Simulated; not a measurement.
**Nb2C3: one candidate of a structure search**

Where does this trial cell of Nb2C3 go when cell and atoms are let free?

Program: an electronic-structure code. Level of theory: DFT PBE, scalar-relativistic, plane waves, PAW. These are calculated values, not measurements.

**1. Starting point**

It takes space group Pm-3m (No. 221, cubic). The conventional cell has a = 4.358 Å, b = 4.358 Å, c = 4.358 Å, α = 90.00°, β = 90.00°, γ = 90.00°. Around Nb (site symmetry m-3m) lie 6 C at 2.18 Å. Nb (site symmetry m-3m) is surrounded by 12 C at 3.08 Å. Around C (site symmetry 4/mmm) lie 6 Nb at 2.18 to 3.08 Å.

Coordinates:

```cif
data_structure
_symmetry_space_group_name_H-M 'P 1'
_symmetry_Int_Tables_number 1
_cell_length_a 4.3581
_cell_length_b 4.3581
_cell_length_c 4.3581
_cell_angle_alpha 90.000
_cell_angle_beta 90.000
_cell_angle_gamma 90.000
_cell_volume 82.77
loop_
_atom_site_label
_atom_site_type_symbol
_atom_site_fract_x
_atom_site_fract_y
_atom_site_fract_z
_atom_site_occupancy
Nb1 Nb 0.50000 0.50000 0.50000 1
Nb2 Nb 0.00000 0.00000 0.00000 1
C1 C 0.00000 0.50000 0.50000 1
C2 C 0.50000 0.00000 0.50000 1
C3 C 0.50000 0.50000 0.00000 1
```

A structure generator made this guess: random cell by space group and Wyckoff sites (Pm-3m, No. 221). The dimensions are guesses.

**2. A first look at the guess**

The input, input.yaml:

```yaml
crystal:
  lattice:
    - [4.35812326, 0.0, 0.0]
    - [0.0, 4.35812326, 0.0]
    - [0.0, 0.0, 4.35812326]
  atoms:
    - { symbol: Nb, position: [0.5, 0.5, 0.5] }
    - { symbol: Nb, position: [0.0, 0.0, 0.0] }
    - { symbol: C, position: [0.0, 0.5, 0.5] }
    - { symbol: C, position: [0.5, 0.0, 0.5] }
    - { symbol: C, position: [0.5, 0.5, 0.0] }
basis:
  ecutwfc: 420
kpoints:
  mp_grid: { grid: [4, 4, 4] }
hamiltonian:
  xc: pbe
scf:
  occupations: { method: gaussian, width: 0.1 }
  lower_state_search: "off"
output:
  forces: true
  stress: true
  eigenvalues: true
```

The run is started by

```sh
> dft run input.yaml --threads 1 --pin off --max-ram 2560MiB --backend cpu --events-out ev --progress --plain --runs-dir out
```

The log of the run, shortened:

```text
[...]
SCF converged after 7 iterations
Free energy (F): -9847.076457 eV
[...]
E sigma→0 (E₀):  -9847.052859 eV
Entropy (-TS):   -0.047196 eV (-9.439 meV/atom)
Fermi energy:    9.222809 eV
[...]
--- Forces (eV/Å), atoms counted from 1 ---
  atom   1  Nb     0.00000000    -0.00000000     0.00000000
  atom   2  Nb     0.00000000    -0.00000000     0.00000000
  atom   3  C      0.00000000    -0.00000000     0.00000000
  atom   4  C     -0.00000000    -0.00000000     0.00000000
  atom   5  C      0.00000000     0.00000000     0.00000000
[...]
--- Stress (GPa, compression-positive) ---
      -24.087185      -0.000000       0.000000
        0.000000     -24.087185       0.000000
        0.000000       0.000000     -24.087185
  P = ⅓ Tr σ = -24.0872 GPa (-240.872 kbar)
--- Band table (eV; the first three rows and the last of 10) ---
  k-point 0: bands = ["-47.2584", "-45.6293", "-23.1788", "-23.1788", "-23.1788", "-21.7358", "-21.7358", "-21.7358", "-1.7827", "0.0722", "0.0722", "7.2151", "7.2151", "7.2151", "8.7915", "8.7915", "8.7915", "8.9280", "8.9280", "9.6141", "9.6141", "9.6141", "10.5952", "10.5952"]
[...]
```

Run time: 2 s. Hardware: 1 thread of AMD EPYC (Zen 3), shared host; peak memory 0.33 GiB.

The probe gives pressure -24.1 GPa, largest force 0.00 eV/Å, gap on this mesh none (metal). A guess like this is first relaxed loosely on the coarse mesh.

**3. Coarse relaxation**

Edit input.yaml of step 2 so:

```diff
@@ -24 +24,6 @@
   eigenvalues: true
+relax:
+  adjacent_minimum: "off"
+  f_tol: 0.04
+  max_steps: 70
+  cell: { stress_tol: 0.4 }
```

The run is started by

```sh
> dft run input.yaml --threads 1 --pin off --max-ram 2560MiB --backend cpu --events-out ev --progress --plain --runs-dir out
```

The log of the run:

```text
Warning: RAYON_NUM_THREADS=1 ignored (pool sized by the plan → 1); use --threads N
Engine: dft, x86_64-unknown-linux-gnu
Pseudopotentials: kind: paw
Pseudopotential: Nb, paw, valence charge 13, recommended cutoff 420 eV (normal), Nb.paw
Pseudopotential: C, paw, valence charge 4, recommended cutoff 420 eV (normal), C.paw
Functional definition: PBE
  parameter kappa = 0.804
  parameter beta = 0.06672455060314922
  exchange = pbe_x(kappa = kappa, mu = beta*pi^2/3)
  correlation = pbe_c(beta = beta)
Crystal: 5 atoms, lattice volume = 82.775 Å³
Basis set: ecut = 420 eV, 1647 PW (Γ), exchange–correlation on 60×60×60 points (8 copies of the dense FFT grid, shifted against one another)
Bands: 24, of which v1, the nominal top of the filled ones, is band 19 counted from 1 (18 counted from 0)
Symmetry: 48 space group operations
Space group: Pm-3m (ITA 221), of the structure as read, at distance tolerance 4.4e-5 Å
k-points: 10 of 64
Non-local potential: Nb, projectors of the file, l = 0: 3, l = 1: 2, l = 2: 2, l = 3: 1
Non-local potential: C, projectors of the file, l = 0: 2, l = 1: 2, l = 2: 1
PAW form: soft (Blöchl's): semilocal exchange-correlation on the pseudo side does not see the compensation charge
PAW one-centre angular grid: Nb, 590 points (default); XC on 64 Gauss nodes
PAW one-centre angular grid: C, 110 points (default); XC on 64 Gauss nodes
Initial density: superposition of atomic densities (neutral atoms: chi_scale 0, normalization atom), corrected by the library's trained network
Initial wavefunctions: pseudopotential atomic-orbital guess
Functional: x = pbe(κ = 0.804, μ = 0.2195149727645171), c = pbe(β = 0.06672455060314922)
SCF iter   1: F=—  HF=-9847.109935 eV  |F-HF|=—  |Δ(HF+E_count)|=         —  Δρ=1.76e-2  dr2=4.42e-1  ethr=1.77e-3  ⟨swp⟩=4.3  Hψ=984  notcnv=0
preconditioner: auto → Kerker (q_TF=auto, 2.396 Å⁻¹)  [metal: Δε(μ)=0.041 eV  Ē_g=4.989 eV  σ=0.100 eV  W_gap=0.22  n_scr=18 (ndim 8)  ℏωp=19.1 eV  f_vac=0.000  D(μ)=9.91/eV (n_scr^D=146)]
SCF iter   2: F=—  HF=-9847.078537 eV  |F-HF|=—  |Δ(HF+E_count)|=   3.14e-2  Δρ=7.44e-3  dr2=7.34e-2  ethr=1.16e-3  ⟨swp⟩=1.1  Hψ=322  notcnv=0
SCF iter   3: F=—  HF=-9847.075768 eV  |F-HF|=—  |Δ(HF+E_count)|=   2.77e-3  Δρ=1.35e-3  dr2=8.19e-4  ethr=1.93e-4  ⟨swp⟩=1.6  Hψ=250  notcnv=0
SCF iter   4: F=—  HF=-9847.076124 eV  |F-HF|=—  |Δ(HF+E_count)|=   3.56e-4  Δρ=6.96e-4  dr2=2.46e-4  ethr=2.15e-6  ⟨swp⟩=2.2  Hψ=300  notcnv=0
SCF iter   5: F=—  HF=-9847.076272 eV  |F-HF|=—  |Δ(HF+E_count)|=   1.48e-4  Δρ=9.49e-5  dr2=5.69e-6  ethr=6.46e-7  ⟨swp⟩=2.1  Hψ=335  notcnv=0
SCF iter   6: F=—  HF=-9847.076457 eV  |F-HF|=—  |Δ(HF+E_count)|=   1.85e-4  Δρ=2.35e-5  dr2=5.91e-7  ethr=1.50e-8  ⟨swp⟩=2.1  Hψ=358  notcnv=0
SCF iter   7: F=-9847.076457 eV  HF=-9847.076457 eV  |F-HF|=4.10e-8  |Δ(HF+E_count)|=   4.87e-8  Δρ=7.69e-6  dr2=8.36e-8  ethr=2.63e-10  ⟨swp⟩=5.1  Hψ=859  notcnv=0
SCF 1 converged in 7 iterations: F = -9847.076457 eV  dr2 = 8.36e-8
relax step   1: F+E_penalty+E_count = -9847.07645744 eV  Δ(F+E_penalty+E_count) = +0.000e0 eV  max|allowed force component| = 6.889e-30 eV/Å  Δτ_max = 0.0000 Å  P = -24.087 GPa  Ω = 82.775 Å³  (7 SCF iters, dr2 threshold 1.00e-7 eV, accepted)
Crystal: 5 atoms, lattice volume = 71.250 Å³
Basis set: ecut = 420 eV, 1357 PW (Γ), exchange–correlation on 60×60×60 points (8 copies of the dense FFT grid, shifted against one another)
Initial density: handed on by an earlier stage of this run
Initial wavefunctions: those handed on with the density
SCF iter   1: F=—  HF=-9848.797819 eV  |F-HF|=—  |Δ(HF+E_count)|=         —  Δρ=4.58e-2  dr2=3.64e0  ethr=3.10e-3  ⟨swp⟩=6.7  Hψ=1044  notcnv=0
preconditioner: auto → Kerker (q_TF=auto, 2.457 Å⁻¹)  [metal: Δε(μ)=0.015 eV  Ē_g=5.817 eV  σ=0.100 eV  W_gap=0.09  n_scr=18 (ndim 8)  ℏωp=20.6 eV  f_vac=0.000  D(μ)=9.34/eV (n_scr^D=146)]
SCF iter   2: F=—  HF=-9848.530920 eV  |F-HF|=—  |Δ(HF+E_count)|=   2.67e-1  Δρ=2.21e-2  dr2=8.79e-1  ethr=3.10e-3  ⟨swp⟩=1.2  Hψ=322  notcnv=0  defer=1
SCF iter   3: F=—  HF=-9848.444160 eV  |F-HF|=—  |Δ(HF+E_count)|=   8.68e-2  Δρ=2.64e-3  dr2=7.94e-3  ethr=2.31e-3  ⟨swp⟩=1.9  Hψ=294  notcnv=0  defer=3
SCF iter   4: F=—  HF=-9848.444419 eV  |F-HF|=—  |Δ(HF+E_count)|=   2.59e-4  Δρ=4.74e-4  dr2=1.44e-4  ethr=2.09e-5  ⟨swp⟩=2.0  Hψ=302  notcnv=0  defer=5
SCF iter   5: F=—  HF=-9848.444474 eV  |F-HF|=—  |Δ(HF+E_count)|=   5.55e-5  Δρ=1.39e-4  dr2=2.50e-5  ethr=3.80e-7  ⟨swp⟩=2.3  Hψ=382  notcnv=0  defer=5
SCF iter   6: F=—  HF=-9848.444474 eV  |F-HF|=—  |Δ(HF+E_count)|=   1.46e-7  Δρ=4.51e-5  dr2=2.58e-6  ethr=6.57e-8  ⟨swp⟩=1.6  Hψ=265  notcnv=0  defer=5
SCF iter   7: F=-9848.444474 eV  HF=-9848.444474 eV  |F-HF|=2.06e-8  |Δ(HF+E_count)|=   7.11e-9  Δρ=9.50e-6  dr2=4.90e-8  ethr=1.32e-9  ⟨swp⟩=6.3  Hψ=999  notcnv=0
SCF 2 converged in 7 iterations: F = -9848.444474 eV  dr2 = 4.90e-8
relax step   2: F+E_penalty+E_count = -9848.44447427 eV  Δ(F+E_penalty+E_count) = -1.368e0 eV  max|allowed force component| = 1.202e-29 eV/Å  Δτ_max = 0.0000 Å  P = -11.554 GPa  Ω = 71.250 Å³  energy of the carried Pulay correction = +1.389e-2 eV  (7 SCF iters, dr2 threshold 5.00e-7 eV, accepted)
Crystal: 5 atoms, lattice volume = 63.174 Å³
Basis set: ecut = 420 eV, 1237 PW (Γ), exchange–correlation on 60×60×60 points (8 copies of the dense FFT grid, shifted against one another)
SCF iter   1: F=—  HF=-9848.876885 eV  |F-HF|=—  |Δ(HF+E_count)|=         —  Δρ=3.87e-2  dr2=2.09e0  ethr=3.10e-3  ⟨swp⟩=6.4  Hψ=1041  notcnv=0
preconditioner: auto → Resta (q_TF=auto, 2.507 Å⁻¹)  ε∞=13.1  [insulator: Δε(μ)=0.134 eV  Ē_g=6.287 eV  σ=0.100 eV  W_gap=0.55  n_scr=18 (ndim 8)  ℏωp=21.9 eV  f_vac=0.000  D(μ)=3.05/eV (n_scr^D=26)  ε∞_Penn≈13.1]
SCF iter   2: F=—  HF=-9848.652730 eV  |F-HF|=—  |Δ(HF+E_count)|=   2.24e-1  Δρ=1.47e-2  dr2=3.39e-1  ethr=3.10e-3  ⟨swp⟩=1.7  Hψ=340  notcnv=0  defer=5
preconditioner: auto → Kerker (q_TF=auto, 2.507 Å⁻¹)  [metal: Δε(μ)=0.037 eV  Ē_g=6.121 eV  σ=0.100 eV  W_gap=0.21  n_scr=18 (ndim 8)  ℏωp=21.9 eV  f_vac=0.000  D(μ)=4.22/eV (n_scr^D=32)]
SCF iter   3: F=—  HF=-9848.615680 eV  |F-HF|=—  |Δ(HF+E_count)|=   3.71e-2  Δρ=2.90e-3  dr2=4.13e-3  ethr=8.92e-4  ⟨swp⟩=2.1  Hψ=336  notcnv=0  defer=6
SCF iter   4: F=—  HF=-9848.615775 eV  |F-HF|=—  |Δ(HF+E_count)|=   9.52e-5  Δρ=1.37e-3  dr2=2.83e-3  ethr=1.09e-5  ⟨swp⟩=2.0  Hψ=400  notcnv=0  defer=6
SCF iter   5: F=—  HF=-9848.615535 eV  |F-HF|=—  |Δ(HF+E_count)|=   2.41e-4  Δρ=2.68e-4  dr2=1.09e-4  ethr=7.45e-6  ⟨swp⟩=1.7  Hψ=246  notcnv=0  defer=6
SCF iter   6: F=—  HF=-9848.615499 eV  |F-HF|=—  |Δ(HF+E_count)|=   3.56e-5  Δρ=6.42e-5  dr2=5.03e-6  ethr=2.87e-7  ⟨swp⟩=1.9  Hψ=256  notcnv=0  defer=6
SCF iter   7: F=—  HF=-9848.615499 eV  |F-HF|=—  |Δ(HF+E_count)|=   2.21e-7  Δρ=2.48e-5  dr2=6.58e-7  ethr=1.32e-9  ⟨swp⟩=7.3  Hψ=1060  notcnv=0
SCF iter   8: F=-9848.615499 eV  HF=-9848.615499 eV  |F-HF|=3.52e-8  |Δ(HF+E_count)|=   6.98e-8  Δρ=6.80e-6  dr2=4.22e-8  ethr=1.32e-9  ⟨swp⟩=3.2  Hψ=655  notcnv=0
SCF 3 converged in 8 iterations: F = -9848.615499 eV  dr2 = 4.22e-8
relax step   3: F+E_penalty+E_count = -9848.61549859 eV  Δ(F+E_penalty+E_count) = -1.710e-1 eV  max|allowed force component| = 1.246e-30 eV/Å  Δτ_max = 0.0000 Å  P = +6.996 GPa  Ω = 63.174 Å³  energy of the carried Pulay correction = +2.494e-2 eV  (8 SCF iters, dr2 threshold 5.00e-7 eV, accepted)
Crystal: 5 atoms, lattice volume = 65.995 Å³
Basis set: ecut = 420 eV, 1309 PW (Γ), exchange–correlation on 60×60×60 points (8 copies of the dense FFT grid, shifted against one another)
iter 1 solved again at ethr=1.50e-3 eV; its pass at ethr=3.10e-3 eV (dr2=5.70e-1 eV) is discarded
SCF iter   1: F=—  HF=-9848.716036 eV  |F-HF|=—  |Δ(HF+E_count)|=         —  Δρ=1.99e-2  dr2=6.19e-1  ethr=1.50e-3  ⟨swp⟩=1.0  Hψ=1303  notcnv=0
preconditioner: auto → Kerker (q_TF=auto, 2.488 Å⁻¹)  [metal: Δε(μ)=0.052 eV  Ē_g=5.716 eV  σ=0.100 eV  W_gap=0.28  n_scr=18 (ndim 8)  ℏωp=21.4 eV  f_vac=0.000  D(μ)=6.38/eV (n_scr^D=80)]
SCF iter   2: F=—  HF=-9848.676669 eV  |F-HF|=—  |Δ(HF+E_count)|=   3.94e-2  Δρ=9.09e-3  dr2=1.43e-1  ethr=1.50e-3  ⟨swp⟩=1.0  Hψ=240  notcnv=0
SCF iter   3: F=—  HF=-9848.664562 eV  |F-HF|=—  |Δ(HF+E_count)|=   1.21e-2  Δρ=1.64e-3  dr2=3.58e-3  ethr=3.75e-4  ⟨swp⟩=1.5  Hψ=245  notcnv=0
SCF iter   4: F=—  HF=-9848.664366 eV  |F-HF|=—  |Δ(HF+E_count)|=   1.96e-4  Δρ=4.05e-4  dr2=1.47e-4  ethr=9.41e-6  ⟨swp⟩=2.0  Hψ=270  notcnv=0
SCF iter   5: F=—  HF=-9848.664373 eV  |F-HF|=—  |Δ(HF+E_count)|=   7.34e-6  Δρ=7.34e-5  dr2=4.04e-6  ethr=3.86e-7  ⟨swp⟩=2.2  Hψ=325  notcnv=0
SCF iter   6: F=-9848.664373 eV  HF=-9848.664373 eV  |F-HF|=1.94e-7  |Δ(HF+E_count)|=   1.37e-8  Δρ=1.73e-5  dr2=3.57e-7  ethr=1.32e-9  ⟨swp⟩=6.1  Hψ=1148  notcnv=0
SCF 4 converged in 6 iterations: F = -9848.664373 eV  dr2 = 3.57e-7
relax step   4: F+E_penalty+E_count = -9848.66437307 eV  Δ(F+E_penalty+E_count) = -4.887e-2 eV  max|allowed force component| = 3.530e-30 eV/Å  Δτ_max = 0.0000 Å  P = -0.732 GPa  Ω = 65.995 Å³  energy of the carried Pulay correction = +2.094e-2 eV  (6 SCF iters, dr2 threshold 5.00e-7 eV, accepted)
Crystal: 5 atoms, lattice volume = 65.705 Å³
iter 1 solved again at ethr=1.17e-5 eV; its pass at ethr=3.10e-3 eV (dr2=4.46e-3 eV) is discarded
SCF iter   1: F=—  HF=-9848.665908 eV  |F-HF|=—  |Δ(HF+E_count)|=         —  Δρ=1.69e-3  dr2=4.37e-3  ethr=1.17e-5  ⟨swp⟩=1.0  Hψ=1058  notcnv=0
preconditioner: auto → Kerker (q_TF=auto, 2.490 Å⁻¹)  [metal: Δε(μ)=0.092 eV  Ē_g=5.845 eV  σ=0.100 eV  W_gap=0.45  n_scr=18 (ndim 8)  ℏωp=21.5 eV  f_vac=0.000  D(μ)=4.84/eV (n_scr^D=56)]
SCF iter   2: F=—  HF=-9848.665552 eV  |F-HF|=—  |Δ(HF+E_count)|=   3.57e-4  Δρ=7.42e-4  dr2=9.16e-4  ethr=1.15e-5  ⟨swp⟩=1.0  Hψ=240  notcnv=0
SCF iter   3: F=—  HF=-9848.665464 eV  |F-HF|=—  |Δ(HF+E_count)|=   8.77e-5  Δρ=8.46e-5  dr2=4.63e-6  ethr=2.41e-6  ⟨swp⟩=1.7  Hψ=253  notcnv=0
SCF iter   4: F=—  HF=-9848.665450 eV  |F-HF|=—  |Δ(HF+E_count)|=   1.41e-5  Δρ=2.70e-5  dr2=7.47e-7  ethr=1.22e-8  ⟨swp⟩=2.4  Hψ=396  notcnv=0
iter 5 did not close the SCF: its close was put off for the readings that it lacked (scf_convergence_deferred on its scf_iter line)
SCF iter   5: F=-9848.665450 eV  HF=-9848.665450 eV  |F-HF|=6.74e-8  |Δ(HF+E_count)|=   7.30e-8  Δρ=9.98e-6  dr2=8.39e-8  ethr=1.97e-9  ⟨swp⟩=2.0  Hψ=336  notcnv=0
SCF iter   6: F=-9848.665450 eV  HF=-9848.665450 eV  |F-HF|=1.04e-9  |Δ(HF+E_count)|=   1.42e-8  Δρ=1.48e-6  dr2=2.06e-9  ethr=2.21e-10  ⟨swp⟩=2.3  Hψ=759  notcnv=0
SCF 5 converged in 6 iterations: F = -9848.665450 eV  dr2 = 2.06e-9
relax step   5: F+E_penalty+E_count = -9848.66544997 eV  Δ(F+E_penalty+E_count) = -1.077e-3 eV  max|allowed force component| = 1.950e-30 eV/Å  Δτ_max = 0.0000 Å  P = -0.007 GPa  Ω = 65.705 Å³  energy of the carried Pulay correction = +2.135e-2 eV  (6 SCF iters, dr2 threshold 5.00e-7 eV, accepted)
Basis set: ecut = 420 eV, 1309 PW (Γ), exchange–correlation on 54×54×54 points (8 copies of the dense FFT grid, shifted against one another)
Initial wavefunctions: pseudopotential atomic-orbital guess (no wavefunctions were taken with the density)
iter 1 solved again at ethr=6.63e-7 eV; its pass at ethr=3.10e-3 eV (dr2=2.52e-4 eV) is discarded
SCF iter   1: F=—  HF=-9848.655945 eV  |F-HF|=—  |Δ(HF+E_count)|=         —  Δρ=5.29e-4  dr2=3.20e-5  ethr=6.63e-7  ⟨swp⟩=2.8  Hψ=1551  notcnv=0
preconditioner: auto → Kerker (q_TF=auto, 2.490 Å⁻¹)  [metal: Δε(μ)=0.092 eV  Ē_g=5.836 eV  σ=0.100 eV  W_gap=0.45  n_scr=18 (ndim 8)  ℏωp=21.5 eV  f_vac=0.000  D(μ)=4.97/eV (n_scr^D=56)]
SCF iter   2: F=—  HF=-9848.656026 eV  |F-HF|=—  |Δ(HF+E_count)|=   8.06e-5  Δρ=2.80e-4  dr2=6.61e-6  ethr=8.43e-8  ⟨swp⟩=2.4  Hψ=347  notcnv=0
SCF iter   3: F=—  HF=-9848.656042 eV  |F-HF|=—  |Δ(HF+E_count)|=   1.63e-5  Δρ=3.19e-5  dr2=1.29e-7  ethr=1.74e-8  ⟨swp⟩=2.0  Hψ=344  notcnv=0
SCF iter   4: F=—  HF=-9848.656044 eV  |F-HF|=—  |Δ(HF+E_count)|=   1.90e-6  Δρ=2.32e-6  dr2=3.17e-9  ethr=3.41e-10  ⟨swp⟩=2.0  Hψ=341  notcnv=0
iter 5 did not close the SCF: its close was put off for the readings that it lacked (scf_convergence_deferred on its scf_iter line)
SCF iter   5: F=-9848.656044 eV  HF=-9848.656044 eV  |F-HF|=4.91e-11  |Δ(HF+E_count)|=  2.16e-10  Δρ=2.79e-7  dr2=9.14e-11  ethr=8.34e-12  ⟨swp⟩=2.2  Hψ=341  notcnv=0
SCF iter   6: F=-9848.656044 eV  HF=-9848.656044 eV  |F-HF|=0.00e0  |Δ(HF+E_count)|=  1.09e-11  Δρ=7.91e-8  dr2=4.09e-12  ethr=1.00e-12  ⟨swp⟩=2.0  Hψ=648  notcnv=0
SCF 6 converged in 6 iterations: F = -9848.656044 eV  dr2 = 4.09e-12
relax step   6: F+E_penalty+E_count = -9848.65604403 eV  Δ(F+E_penalty+E_count) = +9.406e-3 eV  max|allowed force component| = 4.082e-30 eV/Å  Δτ_max = 0.0000 Å  P = -0.208 GPa  Ω = 65.705 Å³  stress off target by 2.08e-1 GPa  SCF on the basis re-selected at this cell (its energy is not comparable with the rows above)  (6 SCF iters)
basis re-selected at this cell: Δ(F+E_penalty+E_count) = +9.406e-3 eV, ΔP = -0.201 GPa vs the last step (what re-selecting the basis moved, of the pressure what is left beyond the Pulay correction that the steps carried, after the strain that the cell walked since its last selection, with what the two solves' SCF thresholds leave and, on support functions, any second-order correction that the steps lacked; it is no measure of the basis error at this ecutwfc). The dense FFT grid was sized anew with the basis: this SCF ran on 27×27×27 points, the steps before it on 30×30×30, so part of this shift can come from that change (see relax.cell in the input reference). This SCF's stress stands 2.08e-1 GPa from its target on what of the cell is left free (relax.cell.stress_tol is 4.00e-1 GPa) and its largest allowed force component is 4.08e-30 eV/Å (relax.f_tol is 4.00e-2 eV/Å): within both
SCF converged after 6 iterations
Free energy (F): -9848.656044 eV
Harris-Foulkes:  -9848.656044 eV  (|F-HF|=0.00e0)
Internal energy: -9848.631272 eV  (E = F + TS)
E sigma→0 (E₀):  -9848.643658 eV
Entropy (-TS):   -0.024772 eV (-4.954 meV/atom)
Fermi energy:    12.669472 eV
--- Per-component energies (eV) ---
  E_band       = -220.126758
  E_kinetic    = 1036.178351
  E_local      = -1971.079260  (includes V_loc(G=0)·N_el)
  E_nonlocal   = 321.720485
  E_hartree    = 610.020045
  E_xc         = -489.663998
  E_vxc        = -596.965703  (∫ρ·V_xc dr)
  E_paw        = -6440.606801  (= ΣΔE_a)
  E_vpaw       = -230.020733  (= ΣTr[D̂ρ^β])
  E_aug_tail   = 0.000041  (compensation charges beyond the density's cutoff)
  E_ewald      = -2915.200135
  E_smearing   = -0.024772  (= −TS)
  E_closure    = 0.000000  (closes the sum)
  Σ components = -9848.656044   (vs F -9848.656044, Δ=0.00e0)
--- Forces (eV/Å), atoms counted from 1 ---
  atom   1  Nb     0.00000000     0.00000000    -0.00000000
  atom   2  Nb    -0.00000000    -0.00000000     0.00000000
  atom   3  C      0.00000000    -0.00000000    -0.00000000
  atom   4  C      0.00000000    -0.00000000     0.00000000
  atom   5  C     -0.00000000     0.00000000    -0.00000000
  max |Σ_I F_I| component: 4.57e-30 eV/Å
--- Stress (GPa, compression-positive) ---
       -0.208212      -0.000000      -0.000000
       -0.000000      -0.208212      -0.000000
       -0.000000      -0.000000      -0.208212
  P = ⅓ Tr σ = -0.2082 GPa (-2.082 kbar)
--- Band table (eV; the first three rows and the last of 10) ---
  k-point 0: bands = ["-43.7633", "-41.6493", "-19.6854", "-19.6854", "-19.6854", "-18.0037", "-18.0037", "-18.0037", "0.5401", "2.7032", "2.7032", "10.3556", "10.3556", "10.3556", "11.8959", "11.8959", "11.8959", "12.2245", "12.2245", "12.7605", "12.7605", "12.7605", "14.5106", "14.5106"]
  k-point 1: bands = ["-43.7627", "-41.6492", "-19.6967", "-19.6826", "-19.6826", "-18.0283", "-18.0030", "-18.0030", "1.0137", "2.8110", "2.9880", "9.2687", "9.9554", "9.9554", "10.4704", "10.4704", "10.5415", "12.0670", "12.1933", "12.9221", "14.0301", "14.0301", "14.0703", "14.6052"]
  k-point 2: bands = ["-43.7622", "-41.6491", "-19.7080", "-19.6799", "-19.6799", "-18.0527", "-18.0022", "-18.0022", "1.5687", "2.9276", "3.3563", "8.2374", "9.6710", "9.6710", "9.7548", "9.7834", "9.7834", "10.6389", "12.7723", "13.3538", "13.3763", "13.9747", "13.9747", "15.6379"]
  k-point 9: bands = ["-43.7603", "-41.6483", "-19.7023", "-19.7023", "-19.7023", "-18.0401", "-18.0401", "-18.0401", "4.0057", "4.0057", "4.0057", "7.3863", "7.3863", "7.3863", "8.1913", "8.1913", "8.6363", "13.4356", "13.4356", "13.5880", "13.5880", "13.5880", "14.8987", "14.8987"]
--- Relaxed structure (5 steps of the walk, 5 accepted, 1 SCFs on fresh bases) ---
  F+E_penalty+E_count = -9848.65604403 eV   max|allowed force component| = 4.082e-30 eV/Å   (the final SCF, on the basis selected at the relaxed cell)
  cell:  # Å, volume = 65.7049 Å³
    - [4.035207172287199, -1.055249115362173e-33, -1.5728427879162425e-33]
    - [-2.8086478355647074e-35, 4.035207172287199, -7.0617431294198645e-34]
    - [-5.456801509097168e-34, -7.0617431294198645e-34, 4.035207172287199]
  atoms:
    - { symbol: Nb, position: [0.5, 0.5, 0.5] }
    - { symbol: Nb, position: [4.93704452905985e-36, -3.3258878062475016e-36, -1.7837806570415683e-37] }
    - { symbol: C, position: [-1.7665182638979386e-36, 0.5, 0.5] }
    - { symbol: C, position: [0.5, 1.3349584274182776e-36, 0.5] }
    - { symbol: C, position: [0.5, 0.5, 1.380991476521111e-37] }
```

Wall time 12 s (1 thread of AMD EPYC (Zen 3), shared host); peak memory 0.35 GiB.

Relaxation path:

```
step  energy from step 1 (eV/cell)  largest force component (eV/Å)  pressure (GPa)  volume (Å³)
   1                        0.0000                          0.0000          -24.09        82.77
   2                       -1.3680                          0.0000          -11.55        71.25
   3                       -1.5390                          0.0000            7.00        63.17
   4                       -1.5879                          0.0000           -0.73        65.99
   5                       -1.5890                          0.0000           -0.01        65.70
   6                       -1.5796                          0.0000           -0.21        65.70
```

Step 1 is the start. Step 6 repeats the geometry before it on a plane-wave basis chosen anew for that cell, so its energy need not be comparable with the rows above.

|  | before | after | change |
| --- | --- | --- | --- |
| a (Å) | 4.358 | 4.035 | -7.4 % |
| b (Å) | 4.358 | 4.035 | -7.4 % |
| c (Å) | 4.358 | 4.035 | -7.4 % |
| volume (Å³/atom) | 16.55 | 13.14 | -20.6 % |
| shortest distance (Å) | 2.179 | 2.018 | -7.4 % |
| space group (0.01 Å) | Pm-3m | Pm-3m | same |

Forces and stress were held to the start's 48 operations: a distortion of lower symmetry was not tested.

(Part 1 of 3 ends here.)
